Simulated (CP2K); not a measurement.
# GeF2 (SMILES [F][Ge][F]): PBE/TZV2P-MOLOPT-PBE-GTH (core potential)

Wanted: the energy of GeF2. 

Program for the calculation: CP2K 2026.2.

1 further run of the same task is left out (set aside as unsound or not needed).

### 1 The molecule

GeF2 has 3 atoms, charge 0, and is taken as a singlet. SMILES: `[F][Ge][F]`. One bond was lengthened or shortened from a relaxed shape.

Bond lengths: F1–Ge2 2.006 Å, Ge2–F3 1.745 Å. Angles: F1–Ge2–F3 97.2°.

### 2 The energy at PBE/TZV2P-MOLOPT-PBE-GTH (core potential)

gas.inp reads:

```
&GLOBAL
  PROJECT_NAME gas
  RUN_TYPE ENERGY
  PRINT_LEVEL MEDIUM
&END
&FORCE_EVAL
  METHOD QUICKSTEP
  &DFT
    BASIS_SET_FILE_NAME BASIS_MOLOPT_UZH
    POTENTIAL_FILE_NAME POTENTIAL_UZH
    CHARGE 0
    MULTIPLICITY 1
    &QS
      METHOD GPW
      EPS_DEFAULT 1.0E-10
    &END
    &MGRID
      CUTOFF 400
      REL_CUTOFF 50
      NGRIDS 4
    &END
    &POISSON
      PERIODIC NONE
      POISSON_SOLVER MULTIPOLE
    &END
    &SCF
      SCF_GUESS ATOMIC
      EPS_SCF 1.0E-06
      MAX_SCF 150
      ADDED_MOS 3
      &DIAGONALIZATION
        ALGORITHM STANDARD
      &END
      &MIXING
        METHOD DIRECT_P_MIXING
        ALPHA 0.4
      &END
    &END
    &XC
      &XC_FUNCTIONAL PBE
      &END
    &END
    &PRINT
      &MOMENTS
        PERIODIC F
        REFERENCE COM
        MAX_MOMENT 1
      &END
      &MO ON
        ENERGIES T
        OCCUPATION_NUMBERS T
        NDIGITS 6
        &EACH
          QS_SCF 0
        &END
        ADD_LAST NUMERIC
      &END
      &HIRSHFELD OFF
      &END
    &END
  &END
  &SUBSYS
    &CELL
      ABC [angstrom] 8.5 9.6 7.9
      PERIODIC NONE
    &END
    &COORD
      F      3.494794     3.522554     3.479822
      Ge     5.005206     4.450146     4.420178
      F      4.395306     6.077446     4.264078
    &END
    &KIND F
      BASIS_SET TZV2P-MOLOPT-PBE-GTH-q7
      POTENTIAL GTH-PBE-q7
    &END
    &KIND Ge
      BASIS_SET TZV2P-MOLOPT-PBE-GTH-q4
      POTENTIAL GTH-PBE-q4
    &END
  &END
&END
```

Command:

```bash
$ OMP_NUM_THREADS=1 cp2k.psmp gas.inp > gas.out
```

Standard output:

```text
CP2K| version string:                                       CP2K version 2026.2
[...]
 GLOBAL| Method name                                                        CP2K
[...]
 GLOBAL| Run type                                                         ENERGY
[...]
 DFT| Spin restricted Kohn-Sham (RKS) calculation                            RKS
 DFT| Multiplicity                                                             1
[...]
 DFT| Charge                                                                   0
[...]
 FUNCTIONAL| PBE:
 QS| Method:                                                                 GPW
[...]
 QS| Density cutoff [a.u.]:                                                200.0
[...]
 QS| Relative density cutoff [a.u.]:                                        25.0
[...]
                             - Atoms:                                          3
[...]
                             - Spherical basis functions:                     87
[...]
 Number of electrons:                                                         18
[...]
     1 P_Mix/Diag. 0.40E+00    0.8     0.31361964       -52.2164912707 -5.22E+01
[...]
    15 DIIS/Diag.  0.42E-06    0.8     0.00000045       -52.4408365458 -4.28E-12
  *** SCF run converged in    15 steps ***
[...]
  Overlap energy of the core charge distribution:               0.00000012202357
  Self energy of the core charge distribution:               -137.05806778235080
  Core Hamiltonian energy:                                     37.89618066623215
  Hartree energy:                                              57.10464948948007
  Exchange-correlation energy:                                -10.38359904118757
  Total energy:                                               -52.44083654580257
[...]
                     Mulliken Population Analysis
 #  Atom  Element  Kind  Atomic population                           Net charge
       1     F        1          7.536294                             -0.536294
       2     Ge       2          2.992092                              1.007908
       3     F        1          7.471614                             -0.471614
 # Total charge                             18.000000                 -0.000000
[...]
  Dipole moment [Debye]
    X=  0.3127396E+01 Y= -0.1680778E+00 Z=  0.1723839E+01  Total=      3.5749793
 ENERGY| Total FORCE_EVAL ( QS ) energy [hartree]            -52.440836545802568
[...]
```

It took 14 s on 1 thread of Arm Neoverse V1, shared host; peak memory 0.57 GiB.

### 3 What came out

At PBE/TZV2P-MOLOPT-PBE-GTH (core potential):

| quantity | value |
| --- | --- |
| total energy | -52.44084 Eh |
| dipole moment | 3.57 D |
| HOMO energy | -7.89 eV |
| LUMO energy | -3.83 eV |
| HOMO–LUMO gap | 4.06 eV |
